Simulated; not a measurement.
# Al2O3: band edges up the ladder, part 3 of 4

Aim: the gap, band edges and levels at named points of Al2O3.

DFT PBEsol, scalar-relativistic, plane waves, PAW. Earlier steps stand in the parts before. Steps at another level of theory say so in their titles or inputs.

### 4 Relaxing cell and atoms

The input, input.yaml:

```yaml
crystal:
  lattice:
    - [2.3850371741, 1.3770018528, 4.3407427499]
    - [-2.3850371741, 1.3770018528, 4.3407427499]
    - [0.0, -2.7540037107, 4.3407427483]
  atoms:
    - { symbol: Al, position: [0.351998536, 0.351998536, 0.351998536] }
    - { symbol: Al, position: [0.148001464, 0.148001464, 0.148001464] }
    - { symbol: Al, position: [0.648001464, 0.648001464, 0.648001464] }
    - { symbol: Al, position: [0.851998536, 0.851998536, 0.851998536] }
    - { symbol: O, position: [0.5555658457, 0.9444341543, 0.25] }
    - { symbol: O, position: [0.25, 0.5555658457, 0.9444341543] }
    - { symbol: O, position: [0.9444341543, 0.25, 0.5555658457] }
    - { symbol: O, position: [0.4444341543, 0.0555658457, 0.75] }
    - { symbol: O, position: [0.75, 0.4444341543, 0.0555658457] }
    - { symbol: O, position: [0.0555658457, 0.75, 0.4444341543] }
basis:
  ecutwfc: 420
kpoints:
  mp_grid: { grid: [6, 6, 6] }
hamiltonian:
  xc: pbesol
scf:
  occupations: { method: gaussian, width: 0.02 }
output:
  forces: true
  stress: true
  eigenvalues: true
  write_density: true
  write_potential: true
  elf: true
  volumetric_format: npy
relax:
  adjacent_minimum: "off"
  f_tol: 0.005
  max_steps: 80
  cell: { stress_tol: 0.05 }
```

The run is started by

```
> dft run input.yaml --threads 4 --pin off --max-ram 10240MiB --backend cpu --events-out ev --progress --plain --runs-dir out
```

Output:

```text
Warning: RAYON_NUM_THREADS=4 ignored (pool sized by the plan → 4); use --threads N
Engine: dft, x86_64-unknown-linux-gnu
Pseudopotentials: kind: paw
Pseudopotential: Al, paw, valence charge 3, recommended cutoff 420 eV (normal), Al.paw
Pseudopotential: O, paw, valence charge 6, recommended cutoff 420 eV (normal), O.paw
Functional definition: PBEsol
  exchange = pbesol_x
  correlation = pbesol_c
Crystal: 10 atoms, lattice volume = 85.535 Å³
Basis set: ecut = 420 eV, 1653 PW (Γ), exchange–correlation on 72×72×72 points (8 copies of the dense FFT grid, shifted against one another)
Bands: 34, of which v1, the nominal top of the filled ones, is band 24 counted from 1 (23 counted from 0)
Symmetry: 12 space group operations
Space group: R-3c (ITA 167), of the structure as read, at distance tolerance 4.4e-5 Å
k-points: 32 of 216
Non-local potential: Al, projectors of the file, l = 0: 2, l = 1: 2, l = 2: 1
Non-local potential: O, projectors of the file, l = 0: 2, l = 1: 2, l = 2: 1
PAW form: soft (Blöchl's): semilocal exchange-correlation on the pseudo side does not see the compensation charge
PAW frozen core: Al, regenerated for the run's functional, and the local potential with it (the file was generated under x = pbe(κ = 0.804, μ = 0.2195149727645171), c = pbe(β = 0.06672455060314922))
PAW frozen core: O, regenerated for the run's functional, and the local potential with it (the file was generated under x = pbe(κ = 0.804, μ = 0.2195149727645171), c = pbe(β = 0.06672455060314922))
PAW one-centre angular grid: Al, 110 points (default); XC on 64 Gauss nodes
PAW one-centre angular grid: O, 110 points (default); XC on 64 Gauss nodes
Initial density: superposition of atomic densities (neutral atoms: chi_scale 0, normalization atom), corrected by the library's trained network
Initial wavefunctions: pseudopotential atomic-orbital guess
Functional: x = pbesol(κ = 0.804, μ = 0.12345679012345678), c = pbesol(β = 0.046)
SCF iter   1: F=—  HF=-5478.899067 eV  |F-HF|=—  |Δ(HF+E_count)|=         —  Δρ=1.62e-2  dr2=1.69e-1  ethr=1.77e-3  ⟨swp⟩=7.8  Hψ=5832  notcnv=0  defer=4
preconditioner: auto → Resta (q_TF=auto, 2.478 Å⁻¹)  ε∞=3.6  [insulator: Δε(μ)=5.945 eV  Ē_g=17.278 eV  σ=0.020 eV  W_gap=1.00  n_scr=20 (ndim 8)  ℏωp=27.8 eV  f_vac=0.000  D(μ)=0.00/eV (n_scr^D=0)  ε∞_Penn≈3.6]
SCF iter   2: F=—  HF=-5478.847624 eV  |F-HF|=—  |Δ(HF+E_count)|=   5.14e-2  Δρ=2.06e-3  dr2=1.60e-3  ethr=3.52e-4  ⟨swp⟩=2.6  Hψ=2162  notcnv=0  defer=121
SCF iter   3: F=—  HF=-5478.847816 eV  |F-HF|=—  |Δ(HF+E_count)|=   1.92e-4  Δρ=1.11e-3  dr2=5.43e-4  ethr=3.33e-6  ⟨swp⟩=1.8  Hψ=1231  notcnv=0  defer=121
SCF iter   4: F=—  HF=-5478.847893 eV  |F-HF|=—  |Δ(HF+E_count)|=   7.77e-5  Δρ=8.36e-5  dr2=5.46e-6  ethr=1.13e-6  ⟨swp⟩=2.0  Hψ=1563  notcnv=0  defer=121
SCF iter   5: F=—  HF=-5478.847908 eV  |F-HF|=—  |Δ(HF+E_count)|=   1.43e-5  Δρ=1.98e-5  dr2=2.57e-7  ethr=1.14e-8  ⟨swp⟩=2.3  Hψ=1661  notcnv=0  defer=121
SCF iter   6: F=-5478.847908 eV  HF=-5478.847908 eV  |F-HF|=4.55e-9  |Δ(HF+E_count)|=   5.45e-8  Δρ=3.04e-6  dr2=1.02e-8  ethr=2.08e-10  ⟨swp⟩=13.9  Hψ=7409  notcnv=0
SCF 1 converged in 6 iterations: F = -5478.847908 eV  dr2 = 1.02e-8
relax step   1: F+E_penalty+E_count = -5478.84790767 eV  Δ(F+E_penalty+E_count) = +0.000e0 eV  max|allowed force component| = 3.845e-2 eV/Å  Δτ_max = 0.0000 Å  P = +0.273 GPa  Ω = 85.535 Å³  (6 SCF iters, dr2 threshold 1.00e-7 eV, accepted)
Crystal: 10 atoms, lattice volume = 85.564 Å³
Initial density: handed on by an earlier stage of this run
Initial wavefunctions: those handed on with the density
iter 1 solved again at ethr=6.93e-8 eV; its pass at ethr=3.10e-3 eV (dr2=3.32e-5 eV) is discarded
SCF iter   1: F=—  HF=-5478.848036 eV  |F-HF|=—  |Δ(HF+E_count)|=         —  Δρ=2.76e-4  dr2=3.70e-5  ethr=6.93e-8  ⟨swp⟩=3.1  Hψ=5073  notcnv=0
preconditioner: auto → Resta (q_TF=auto, 2.478 Å⁻¹)  ε∞=3.6  [insulator: Δε(μ)=6.038 eV  Ē_g=17.372 eV  σ=0.020 eV  W_gap=1.00  n_scr=20 (ndim 8)  ℏωp=27.8 eV  f_vac=0.000  D(μ)=0.00/eV (n_scr^D=0)  ε∞_Penn≈3.6]
SCF iter   2: F=—  HF=-5478.848037 eV  |F-HF|=—  |Δ(HF+E_count)|=   6.16e-7  Δρ=1.29e-4  dr2=8.36e-6  ethr=6.93e-8  ⟨swp⟩=2.0  Hψ=1730  notcnv=0
SCF iter   3: F=—  HF=-5478.848035 eV  |F-HF|=—  |Δ(HF+E_count)|=   2.18e-6  Δρ=3.42e-5  dr2=7.23e-7  ethr=1.74e-8  ⟨swp⟩=2.7  Hψ=1902  notcnv=0
SCF iter   4: F=-5478.848035 eV  HF=-5478.848035 eV  |F-HF|=3.92e-9  |Δ(HF+E_count)|=   1.27e-7  Δρ=8.95e-6  dr2=4.15e-8  ethr=1.07e-9  ⟨swp⟩=10.5  Hψ=7405  notcnv=0
SCF 2 converged in 4 iterations: F = -5478.848035 eV  dr2 = 4.15e-8
relax step   2: F+E_penalty+E_count = -5478.84803461 eV  Δ(F+E_penalty+E_count) = -1.269e-4 eV  max|allowed force component| = 2.032e-2 eV/Å  Δτ_max = 0.0011 Å  P = +0.152 GPa  Ω = 85.564 Å³  energy of the carried Pulay correction = -1.667e-4 eV  (4 SCF iters, dr2 threshold 5.12e-7 eV, accepted)
Crystal: 10 atoms, lattice volume = 85.600 Å³
iter 1 solved again at ethr=1.70e-8 eV; its pass at ethr=3.10e-3 eV (dr2=8.18e-6 eV) is discarded
SCF iter   1: F=—  HF=-5478.847879 eV  |F-HF|=—  |Δ(HF+E_count)|=         —  Δρ=9.96e-5  dr2=8.70e-6  ethr=1.70e-8  ⟨swp⟩=2.1  Hψ=4514  notcnv=0
preconditioner: auto → Resta (q_TF=auto, 2.478 Å⁻¹)  ε∞=3.6  [insulator: Δε(μ)=6.034 eV  Ē_g=17.368 eV  σ=0.020 eV  W_gap=1.00  n_scr=20 (ndim 8)  ℏωp=27.8 eV  f_vac=0.000  D(μ)=0.00/eV (n_scr^D=0)  ε∞_Penn≈3.6]
SCF iter   2: F=—  HF=-5478.847887 eV  |F-HF|=—  |Δ(HF+E_count)|=   7.91e-6  Δρ=3.67e-5  dr2=1.38e-6  ethr=1.70e-8  ⟨swp⟩=2.0  Hψ=1628  notcnv=0
SCF iter   3: F=-5478.847886 eV  HF=-5478.847886 eV  |F-HF|=1.12e-7  |Δ(HF+E_count)|=   4.52e-7  Δρ=1.38e-5  dr2=2.26e-7  ethr=5.25e-10  ⟨swp⟩=10.2  Hψ=7358  notcnv=0
SCF 3 converged in 3 iterations: F = -5478.847886 eV  dr2 = 2.26e-7
relax step   3: F+E_penalty+E_count = -5478.84788629 eV  Δ(F+E_penalty+E_count) = +1.483e-4 eV  max|allowed force component| = 1.516e-2 eV/Å  Δτ_max = 0.0002 Å  P = +0.049 GPa  Ω = 85.600 Å³  energy of the carried Pulay correction = -3.771e-4 eV  (3 SCF iters, dr2 threshold 2.52e-7 eV, accepted)
Crystal: 10 atoms, lattice volume = 85.618 Å³
iter 1 solved again at ethr=1.89e-8 eV; its pass at ethr=3.10e-3 eV (dr2=9.09e-6 eV) is discarded
SCF iter   1: F=—  HF=-5478.847799 eV  |F-HF|=—  |Δ(HF+E_count)|=         —  Δρ=9.04e-5  dr2=9.66e-6  ethr=1.89e-8  ⟨swp⟩=2.8  Hψ=4537  notcnv=0
preconditioner: auto → Resta (q_TF=auto, 2.477 Å⁻¹)  ε∞=3.6  [insulator: Δε(μ)=6.031 eV  Ē_g=17.365 eV  σ=0.020 eV  W_gap=1.00  n_scr=20 (ndim 8)  ℏωp=27.8 eV  f_vac=0.000  D(μ)=0.00/eV (n_scr^D=0)  ε∞_Penn≈3.6]
SCF iter   2: F=—  HF=-5478.847806 eV  |F-HF|=—  |Δ(HF+E_count)|=   7.21e-6  Δρ=4.24e-5  dr2=2.32e-6  ethr=1.89e-8  ⟨swp⟩=2.0  Hψ=1664  notcnv=0
SCF iter   3: F=—  HF=-5478.847805 eV  |F-HF|=—  |Δ(HF+E_count)|=   8.95e-7  Δρ=1.46e-5  dr2=1.65e-7  ethr=4.83e-9  ⟨swp⟩=2.0  Hψ=1663  notcnv=0
SCF iter   4: F=-5478.847805 eV  HF=-5478.847805 eV  |F-HF|=8.82e-11  |Δ(HF+E_count)|=   4.96e-8  Δρ=3.03e-6  dr2=6.16e-9  ethr=5.74e-11  ⟨swp⟩=8.9  Hψ=6439  notcnv=0
SCF 4 converged in 4 iterations: F = -5478.847805 eV  dr2 = 6.16e-9
relax step   4: F+E_penalty+E_count = -5478.84780512 eV  Δ(F+E_penalty+E_count) = +8.117e-5 eV  max|allowed force component| = 5.679e-3 eV/Å  Δτ_max = 0.0004 Å  P = -0.007 GPa  Ω = 85.618 Å³  energy of the carried Pulay correction = -4.848e-4 eV  (4 SCF iters, dr2 threshold 2.75e-8 eV, accepted)
Crystal: 10 atoms, lattice volume = 85.617 Å³
iter 1 solved again at ethr=5.41e-10 eV; its pass at ethr=3.10e-3 eV (dr2=2.60e-7 eV) is discarded
SCF iter   1: F=—  HF=-5478.847807 eV  |F-HF|=—  |Δ(HF+E_count)|=         —  Δρ=2.94e-5  dr2=3.34e-7  ethr=5.41e-10  ⟨swp⟩=3.3  Hψ=5021  notcnv=0
preconditioner: auto → Resta (q_TF=auto, 2.477 Å⁻¹)  ε∞=3.6  [insulator: Δε(μ)=6.031 eV  Ē_g=17.364 eV  σ=0.020 eV  W_gap=1.00  n_scr=20 (ndim 8)  ℏωp=27.8 eV  f_vac=0.000  D(μ)=0.00/eV (n_scr^D=0)  ε∞_Penn≈3.6]
SCF iter   2: F=—  HF=-5478.847816 eV  |F-HF|=—  |Δ(HF+E_count)|=   9.71e-6  Δρ=1.52e-5  dr2=8.87e-8  ethr=5.41e-10  ⟨swp⟩=2.0  Hψ=1741  notcnv=0
SCF iter   3: F=—  HF=-5478.847816 eV  |F-HF|=—  |Δ(HF+E_count)|=   1.43e-8  Δρ=4.02e-6  dr2=1.06e-8  ethr=1.85e-10  ⟨swp⟩=2.0  Hψ=1856  notcnv=0
SCF iter   4: F=-5478.847816 eV  HF=-5478.847816 eV  |F-HF|=6.00e-11  |Δ(HF+E_count)|=  6.24e-10  Δρ=8.83e-7  dr2=6.84e-10  ethr=4.20e-12  ⟨swp⟩=7.5  Hψ=5313  notcnv=0
SCF 5 converged in 4 iterations: F = -5478.847816 eV  dr2 = 6.84e-10
relax step   5: F+E_penalty+E_count = -5478.84781634 eV  Δ(F+E_penalty+E_count) = -1.122e-5 eV  max|allowed force component| = 7.922e-4 eV/Å  Δτ_max = 0.0005 Å  P = -0.003 GPa  Ω = 85.617 Å³  energy of the carried Pulay correction = -4.782e-4 eV  (4 SCF iters, dr2 threshold 2.02e-9 eV, accepted)
Initial wavefunctions: pseudopotential atomic-orbital guess (no wavefunctions were taken with the density)
iter 1 solved again at ethr=1.77e-8 eV; its pass at ethr=3.10e-3 eV (dr2=8.51e-6 eV) is discarded
SCF iter   1: F=—  HF=-5478.848140 eV  |F-HF|=—  |Δ(HF+E_count)|=         —  Δρ=1.48e-5  dr2=2.37e-8  ethr=1.77e-8  ⟨swp⟩=3.6  Hψ=9149  notcnv=0
SCF iter   2: F=—  HF=-5478.848146 eV  |F-HF|=—  |Δ(HF+E_count)|=   6.64e-6  Δρ=7.56e-6  dr2=5.93e-9  ethr=4.93e-11  ⟨swp⟩=2.0  Hψ=1773  notcnv=0
SCF iter   3: F=—  HF=-5478.848146 eV  |F-HF|=—  |Δ(HF+E_count)|=   1.64e-8  Δρ=6.54e-7  dr2=1.29e-10  ethr=1.23e-11  ⟨swp⟩=2.4  Hψ=1887  notcnv=0
SCF iter   4: F=-5478.848146 eV  HF=-5478.848146 eV  |F-HF|=0.00e0  |Δ(HF+E_count)|=  9.28e-11  Δρ=1.62e-7  dr2=1.74e-11  ethr=1.00e-12  ⟨swp⟩=7.5  Hψ=4898  notcnv=0
SCF 6 converged in 4 iterations: F = -5478.848146 eV  dr2 = 1.74e-11
relax step   6: F+E_penalty+E_count = -5478.84814626 eV  Δ(F+E_penalty+E_count) = -3.299e-4 eV  max|allowed force component| = 7.706e-4 eV/Å  Δτ_max = 0.0000 Å  P = +0.007 GPa  Ω = 85.617 Å³  stress off target by 8.46e-3 GPa  SCF on the basis re-selected at this cell (its energy is not comparable with the rows above)  (4 SCF iters)
basis re-selected at this cell: Δ(F+E_penalty+E_count) = -3.299e-4 eV, ΔP = +0.010 GPa vs the last step (what re-selecting the basis moved, of the pressure what is left beyond the Pulay correction that the steps carried, after the strain that the cell walked since its last selection, with what the two solves' SCF thresholds leave and, on support functions, any second-order correction that the steps lacked; it is no measure of the basis error at this ecutwfc). This SCF's stress stands 8.46e-3 GPa from its target on what of the cell is left free (relax.cell.stress_tol is 5.00e-2 GPa) and its largest allowed force component is 7.71e-4 eV/Å (relax.f_tol is 5.00e-3 eV/Å): within both
SCF converged after 4 iterations
Free energy (F): -5478.848146 eV
Harris-Foulkes:  -5478.848146 eV  (|F-HF|=0.00e0)
Internal energy: -5478.848146 eV  (E = F + TS)
E sigma→0 (E₀):  -5478.848146 eV
Fermi energy:    10.556249 eV
--- Per-component energies (eV) ---
  E_band       = 58.034410
  E_kinetic    = 1178.159626
  E_local      = -1978.735156  (includes V_loc(G=0)·N_el)
  E_nonlocal   = 326.503835
  E_hartree    = 728.888081
  E_xc         = -605.829570
  E_vxc        = -692.600162  (∫ρ·V_xc dr)
  E_paw        = -2736.810517  (= ΣΔE_a)
  E_vpaw       = -233.085086  (= ΣTr[D̂ρ^β])
  E_aug_tail   = 0.015146  (compensation charges beyond the density's cutoff)
  E_ewald      = -2391.327874
  E_core_change = 0.288284  (= ΣΔE_core)
  E_smearing   = -0.000000  (= −TS)
  E_closure    = 0.000000  (closes the sum)
  Σ components = -5478.848146   (vs F -5478.848146, Δ=0.00e0)
--- Forces (eV/Å), atoms counted from 1 ---
  atom   1  Al    -0.00000000     0.00000000    -0.00070939
  atom   2  Al    -0.00000000    -0.00000000     0.00070939
  atom   3  Al     0.00000000    -0.00000000     0.00070939
  atom   4  Al     0.00000000     0.00000000    -0.00070939
  atom   5  O      0.00077063     0.00000000     0.00000000
  atom   6  O     -0.00038532     0.00066739     0.00000000
  atom   7  O     -0.00038532    -0.00066739    -0.00000000
  atom   8  O     -0.00077063     0.00000000    -0.00000000
  atom   9  O      0.00038532    -0.00066739    -0.00000000
  atom  10  O      0.00038532     0.00066739     0.00000000
  max |Σ_I F_I| component: 4.01e-18 eV/Å
--- Stress (GPa, compression-positive) ---
        0.008459       0.000000      -0.000000
        0.000000       0.008459       0.000000
       -0.000000       0.000000       0.005315
  P = ⅓ Tr σ = 0.0074 GPa (0.074 kbar)
--- Band table (eV; the first three rows and the last of 32) ---
  k-point 0: bands = ["-11.5901", "-9.2426", "-8.9635", "-8.9635", "-8.6442", "-8.6442", "0.6229", "1.6082", "1.9795", "1.9795", "3.0943", "3.1848", "3.1848", "4.2189", "4.6033", "6.1350", "6.1350", "6.2544", "6.2544", "7.0441", "7.0441", "7.5034", "7.5034", "7.5410", "13.5715", "16.4574", "18.1410", "18.8905", "18.8905", "18.9919", "19.6954", "19.6954", "19.7516", "20.9957"]
  k-point 1: bands = ["-11.4465", "-9.3204", "-9.0433", "-8.9913", "-8.7127", "-8.6544", "0.7748", "1.3699", "1.7983", "2.5377", "2.5923", "3.1312", "4.0698", "4.7674", "4.8810", "5.6459", "6.0090", "6.1670", "6.3257", "6.6654", "6.8517", "7.1950", "7.4640", "7.4930", "14.2066", "16.9657", "17.7021", "18.5145", "18.6141", "18.8347", "19.8841", "19.9409", "20.2106", "20.3522"]
  k-point 2: bands = ["-11.0380", "-9.7856", "-9.0191", "-8.9892", "-8.8573", "-8.7191", "0.9542", "1.4000", "1.6603", "2.4423", "3.2098", "3.7006", "4.5063", "5.1096", "5.2422", "5.3704", "5.7007", "5.8050", "6.0978", "6.1930", "6.6927", "6.9951", "7.3156", "7.3588", "15.5191", "17.1784", "17.4852", "17.8720", "18.2392", "18.8283", "19.6410", "19.6923", "20.2037", "20.8003"]
  k-point 31: bands = ["-10.5882", "-10.5882", "-8.8240", "-8.8240", "-8.8240", "-8.8240", "1.9228", "1.9228", "3.0843", "3.0843", "3.0843", "3.0843", "3.4593", "3.4593", "5.2847", "5.2847", "5.5358", "5.5358", "5.5358", "5.5358", "7.1668", "7.1668", "7.1668", "7.1668", "16.0158", "16.0158", "18.4559", "18.4559", "19.8445", "19.8445", "20.0548", "20.0548", "20.0548", "20.0548"]
--- Relaxed structure (5 steps of the walk, 5 accepted, 1 SCFs on fresh bases) ---
  F+E_penalty+E_count = -5478.84814626 eV   max|allowed force component| = 7.706e-4 eV/Å   (the final SCF, on the basis selected at the relaxed cell)
  cell:  # Å, volume = 85.6173 Å³
    - [2.3868884100142087, 1.378070664357686, 4.338168998904219]
    - [-2.3868884100142087, 1.378070664357686, 4.338168998904219]
    - [-1.3988530736912387e-34, -2.756141333784217, 4.338168997294042]
  atoms:
    - { symbol: Al, position: [0.35208299868132487, 0.35208299868132487, 0.35208299868132487] }
    - { symbol: Al, position: [0.14791700131867505, 0.14791700131867505, 0.14791700131867505] }
    - { symbol: Al, position: [0.6479170013186749, 0.6479170013186749, 0.6479170013186748] }
    - { symbol: Al, position: [0.8520829986813248, 0.8520829986813248, 0.8520829986813248] }
    - { symbol: O, position: [0.5558520576070709, 0.9441479423929291, 0.2499999999999999] }
    - { symbol: O, position: [0.2499999999999999, 0.5558520576070708, 0.9441479423929289] }
    - { symbol: O, position: [0.9441479423929289, 0.24999999999999994, 0.5558520576070708] }
    - { symbol: O, position: [0.4441479423929289, 0.05585205760707079, 0.7499999999999998] }
    - { symbol: O, position: [0.75, 0.4441479423929291, 0.05585205760707107] }
    - { symbol: O, position: [0.055852057607070904, 0.7499999999999999, 0.44414794239292893] }
```

Run time: 13 s. Hardware: 4 threads of Intel Xeon at 2.70GHz, shared host; peak memory 0.47 GiB.

Step by step:

| step | E - E(step 1) (eV/cell) | largest force component (eV/Å) | pressure (GPa) | volume (Å³) |
| --- | --- | --- | --- | --- |
| 1 | 0.0000 | 0.0384 | 0.27 | 85.54 |
| 2 | -0.0001 | 0.0203 | 0.15 | 85.56 |
| 3 | 0.0000 | 0.0152 | 0.05 | 85.60 |
| 4 | 0.0001 | 0.0057 | -0.01 | 85.62 |
| 5 | 0.0001 | 0.0008 | 0.00 | 85.62 |
| 6 | -0.0002 | 0.0008 | 0.01 | 85.62 |

Step 1 is the start. Step 6 repeats the geometry before it on a plane-wave basis chosen anew for that cell, so its energy need not be comparable with the rows above.

Lengths and angles in the start's conventional setting:

|  | before | after | change |
| --- | --- | --- | --- |
| a (Å) | 4.770 | 4.774 | +0.1 % |
| b (Å) | 4.770 | 4.774 | +0.1 % |
| c (Å) | 13.022 | 13.015 | -0.1 % |
| volume (Å³/atom) | 8.55 | 8.56 | +0.1 % |
| shortest distance (Å) | 1.862 | 1.861 | 0.0 % |
| space group (0.01 Å) | R-3c | R-3c | same |

The run keeps the 12 symmetry operations of the start, so it could not have lowered the symmetry.

Axes a, b and c in the maps are those of this run's conventional cell (a, b, c = 4.774, 4.774, 13.015 Å).

Density in a lattice plane of the grid's cell (edges 4.77 and 13.01 Å, at 0.000 of the third edge), which holds Al and O.

Values in e/Å³, 12 rows by 6 columns:
```
0.12 0.69 7.11 0.97 0.09 0.16
0.05 0.17 0.25 0.16 0.25 0.23
0.21 0.22 0.09 0.45 7.11 1.48
0.05 0.17 0.25 0.16 0.25 0.23
0.12 0.69 7.11 0.97 0.09 0.16
0.03 0.08 0.25 0.23 0.25 0.08
0.12 0.16 0.09 0.97 7.11 0.69
0.05 0.23 0.25 0.16 0.25 0.17
0.21 1.48 7.11 0.45 0.09 0.22
0.05 0.23 0.25 0.16 0.25 0.17
0.12 0.16 0.09 0.97 7.11 0.69
0.03 0.08 0.25 0.23 0.25 0.08
```
Columns run along the first of these edges and rows up along the second, over one cell in 6 and 12 even steps from the bottom left corner. Atoms in the plane (fractional): Al at (1.00, 0.35), Al at (0.00, 0.15), Al at (1.00, 0.65), Al at (1.00, 0.85), O at (0.31, 0.25), O at (0.33, 0.92), O at (0.36, 0.58), O at (0.69, 0.75), O at (0.67, 0.08), O at (0.64, 0.42).

ELF in the same plane.

Ten even steps from '0' (0.01) to '9' (0.83):
```
05997000
08969001
00683010
01003997
11007768
01003997
00683010
08969001
05997000
00241420
00007995
01009698
00103860
07993001
18677001
07993001
00103860
01009698
00007995
00241420
```
Columns run along the first of these edges and rows up along the second, over one cell in 8 and 20 even steps from the bottom left corner. Atoms in the plane (fractional): Al at (1.00, 0.35), Al at (0.00, 0.15), Al at (1.00, 0.65), Al at (1.00, 0.85), O at (0.31, 0.25), O at (0.33, 0.92), O at (0.36, 0.58), O at (0.69, 0.75), O at (0.67, 0.08), O at (0.64, 0.42).

Both are smooth fields of the valence electrons: close to the nuclei they are not physical.

The highest ELF values outside the cores: 0.86 on the O–Al line, 0.7 Å from O; 0.85 in the shell around O, 0.6 Å from O.

### 5 Band edges over the whole zone

The input, input.yaml:

```yaml
crystal:
  lattice:
    - [2.38688841, 1.3780706644, 4.3381689989]
    - [-2.38688841, 1.3780706644, 4.3381689989]
    - [0.0, -2.7561413338, 4.3381689973]
  atoms:
    - { symbol: Al, position: [0.3520829987, 0.3520829987, 0.3520829987] }
    - { symbol: Al, position: [0.1479170013, 0.1479170013, 0.1479170013] }
    - { symbol: Al, position: [0.6479170013, 0.6479170013, 0.6479170013] }
    - { symbol: Al, position: [0.8520829987, 0.8520829987, 0.8520829987] }
    - { symbol: O, position: [0.5558520576, 0.9441479424, 0.25] }
    - { symbol: O, position: [0.25, 0.5558520576, 0.9441479424] }
    - { symbol: O, position: [0.9441479424, 0.25, 0.5558520576] }
    - { symbol: O, position: [0.4441479424, 0.0558520576, 0.75] }
    - { symbol: O, position: [0.75, 0.4441479424, 0.0558520576] }
    - { symbol: O, position: [0.0558520576, 0.75, 0.4441479424] }
basis:
  ecutwfc: 420
kpoints:
  mp_grid: { grid: [6, 6, 6] }
  band_path: { path: [VBM, CBM], npoints: 2 }
hamiltonian:
  xc: pbesol
scf:
  occupations: { method: gaussian, width: 0.02 }
output:
  forces: true
  stress: true
  eigenvalues: true
```

The run is started by

```
> dft run input.yaml --threads 4 --pin off --max-ram 10240MiB --backend cpu --events-out ev --progress --plain --runs-dir out
```

Output, shortened:

```text
Warning: RAYON_NUM_THREADS=4 ignored (pool sized by the plan → 4); use --threads N
[...]
[... 4 set-up lines as earlier in the session ...]
[...]
Crystal: 10 atoms, lattice volume = 85.617 Å³
[...]
  atom   5  O      0.00077864     0.00000000     0.00000000
  atom   6  O     -0.00038932     0.00067432     0.00000000
  atom   7  O     -0.00038932    -0.00067432    -0.00000000
  atom   8  O     -0.00077864     0.00000000     0.00000000
[...]
--- Stress (GPa, compression-positive) ---
        0.008425       0.000000       0.000000
        0.000000       0.008425       0.000000
        0.000000       0.000000       0.005244
  P = ⅓ Tr σ = 0.0074 GPa (0.074 kbar)
--- Band table (eV; the first three rows and the last of 32) ---
[...]
```

Wall time 4.6 s (4 threads of Intel Xeon at 2.70GHz, shared host); peak memory 0.45 GiB.

[end of part 3 of 4]
